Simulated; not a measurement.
**TaF5 (tantalum pentafluoride) at MP2/CRENBL (core potential, accuracy low, start density atoms)**

What is the energy difference between two shapes of TaF5 (tantalum pentafluoride) at MP2/CRENBL (core potential, accuracy low, start density atoms)? 

Program for the calculation: unnamed code.

9 further runs of the same task are left out: 2 for a known fault of the program, 2 that didn't finish, 5 set aside as unsound or not needed.

## 1. Starting point

TaF5 has 6 atoms, charge 0, and is taken as a singlet. As SMILES, `F[Ta](F)(F)(F)F`. The coordinates come from a PBE0-D4/def2-TZVP relaxation.

Bond lengths: F1–Ta2 1.876 Å, Ta2–F3 1.846 Å, Ta2–F4 1.846 Å, Ta2–F5 1.876 Å, Ta2–F6 1.846 Å. Angles: F1–Ta2–F3 90.0°, F1–Ta2–F4 90.0°, F1–Ta2–F5 180.0°, F1–Ta2–F6 90.0°, F3–Ta2–F4 120.0°, F3–Ta2–F5 90.0°, F3–Ta2–F6 120.0°, F4–Ta2–F5 90.0°, F4–Ta2–F6 120.0°, F5–Ta2–F6 90.0°.

## 2. A single-point energy at MP2/CRENBL (core potential, accuracy low, start density atoms)

input.yaml reads:

```yaml
crystal:
  periodic: [false, false, false]
  atoms:
    - {symbol: F, position_ang: [-1.030170, -1.289830, 0.890600]}
    - {symbol: Ta, position_ang: [0.000080, -0.000050, 0.000020]}
    - {symbol: F, position_ang: [1.542230, -0.861760, 0.535750]}
    - {symbol: F, position_ang: [-0.806180, -0.458120, -1.596180]}
    - {symbol: F, position_ang: [1.030090, 1.290020, -0.890420]}
    - {symbol: F, position_ang: [-0.736030, 1.319740, 1.060250]}
basis:
  gaussian:
    orbitals: CRENBL.json
accuracy: low
output:
  orbitals: {seedname: orbitals}
correlation:
  method: mp2
  electrons: outside_noble_gas
```

The basis set CRENBL is read from a file made from the Basis Set Exchange's data (not shown).

On the command line:

```bash
$ dft run input.yaml --threads 1 --pin off --max-ram 3480MiB --events-out events.jsonl --progress --plain --runs-dir runs
```

The log of the run:

```text
Warning: RAYON_NUM_THREADS=1 ignored (pool sized by the plan → 1); use --threads N
Functional definition: HF
  name "HF"
  exchange = exact_x
  correlation = 0
1234 factors; integrals over basis functions are off by at most 1.3e-4 eV
mean field evaluation 1: about -4807.7187 eV, gradient 6.6e1 eV
mean field evaluation 2: about -4807.8086 eV, gradient 6.6e1 eV
mean field evaluation 4: about -4815.4469 eV, gradient 1.5e0 eV
mean field evaluation 8: about -4815.4739 eV, gradient 2.3e-1 eV
mean field -4815.47416936 eV, -176.9654116783 hartree, gradient 1.4e-6 eV, S^2 0.000000; 0 other end points of the search recorded, 0 dependent functions left out
4 core orbitals not correlated: weight in the atoms' cores, before any rotation towards them, 0.959 or more for the frozen orbitals, at most 0.037 for the correlated occupied ones
reference -4815.47416936 eV, -176.9654116783 hartree; 20, 20 occupied and 96, 96 virtual orbitals, 1234 factors
second order -22.87651592 eV of doubles, -0.00000000 eV of singles
Total energy: -4838.35068528 eV, -177.8061081322 hartree
```

It took 2 s on 1 thread of Arm Neoverse V2, shared host; peak memory 0.21 GiB.

## 3. The distorted shape at the same level

input.yaml reads:

```yaml
crystal:
  periodic: [false, false, false]
  atoms:
    - {symbol: F, position_ang: [-1.045210, -1.260997, 0.879825]}
    - {symbol: Ta, position_ang: [-0.003008, 0.010691, 0.004422]}
    - {symbol: F, position_ang: [1.532103, -0.847243, 0.548884]}
    - {symbol: F, position_ang: [-0.824952, -0.444787, -1.593013]}
    - {symbol: F, position_ang: [1.036787, 1.312902, -0.884862]}
    - {symbol: F, position_ang: [-0.735641, 1.327669, 1.053669]}
basis:
  gaussian:
    orbitals: CRENBL.json
accuracy: low
output:
  orbitals: {seedname: orbitals}
correlation:
  method: mp2
  electrons: outside_noble_gas
```

The basis set CRENBL is read from a file made from the Basis Set Exchange's data (not shown).

On the command line:

```bash
$ dft run input.yaml --threads 1 --pin off --max-ram 3480MiB --events-out events.jsonl --progress --plain --runs-dir runs
```

The log of the run:

```text
Warning: RAYON_NUM_THREADS=1 ignored (pool sized by the plan → 1); use --threads N
Functional definition: HF
  name "HF"
  exchange = exact_x
  correlation = 0
1234 factors; integrals over basis functions are off by at most 1.3e-4 eV
mean field evaluation 1: about -4807.7327 eV, gradient 6.6e1 eV
mean field evaluation 2: about -4807.8229 eV, gradient 6.6e1 eV
mean field evaluation 4: about -4815.4385 eV, gradient 1.5e0 eV
mean field evaluation 8: about -4815.4655 eV, gradient 2.2e-1 eV
mean field -4815.46570601 eV, -176.9651006561 hartree, gradient 1.4e-6 eV, S^2 0.000000; 0 other end points of the search recorded, 0 dependent functions left out
4 core orbitals not correlated: weight in the atoms' cores, before any rotation towards them, 0.957 or more for the frozen orbitals, at most 0.039 for the correlated occupied ones
reference -4815.46570601 eV, -176.9651006561 hartree; 20, 20 occupied and 96, 96 virtual orbitals, 1234 factors
second order -22.86836456 eV of doubles, -0.00000000 eV of singles
Total energy: -4838.33407058 eV, -177.8054975531 hartree
```

Wall time 2 s (1 thread of Arm Neoverse V2, shared host); peak memory 0.21 GiB.

## 4. Summary of results

Level: MP2/CRENBL (core potential, accuracy low, start density atoms), 4 core orbitals frozen.

| quantity | value |
| --- | --- |
| first shape: total energy | -177.80611 Eh |
| first shape: HOMO energy (Hartree–Fock orbitals) | -18.09 eV |
| first shape: LUMO energy (Hartree–Fock orbitals) | 0.17 eV |
| first shape: HOMO–LUMO gap (Hartree–Fock orbitals) | 18.26 eV |
| first shape: correlation energy (4 core orbitals frozen) | -840.7 mEh |
| distorted shape: total energy | -177.80550 Eh |
| distorted shape: HOMO energy (Hartree–Fock orbitals) | -18.06 eV |
| distorted shape: LUMO energy (Hartree–Fock orbitals) | 0.18 eV |
| distorted shape: HOMO–LUMO gap (Hartree–Fock orbitals) | 18.24 eV |
| distorted shape: correlation energy (4 core orbitals frozen) | -840.4 mEh |
| energy change with the atoms displaced | 0.017 eV |

With the atoms displaced the energy rises by 0.02 eV (0.4 kcal/mol). The first shape isn't relaxed at this level, so the change isn't measured from a minimum. The accuracy setting (first shape) is loose, so the last digits carry no meaning. The accuracy setting (distorted shape) is loose, so the last digits carry no meaning.
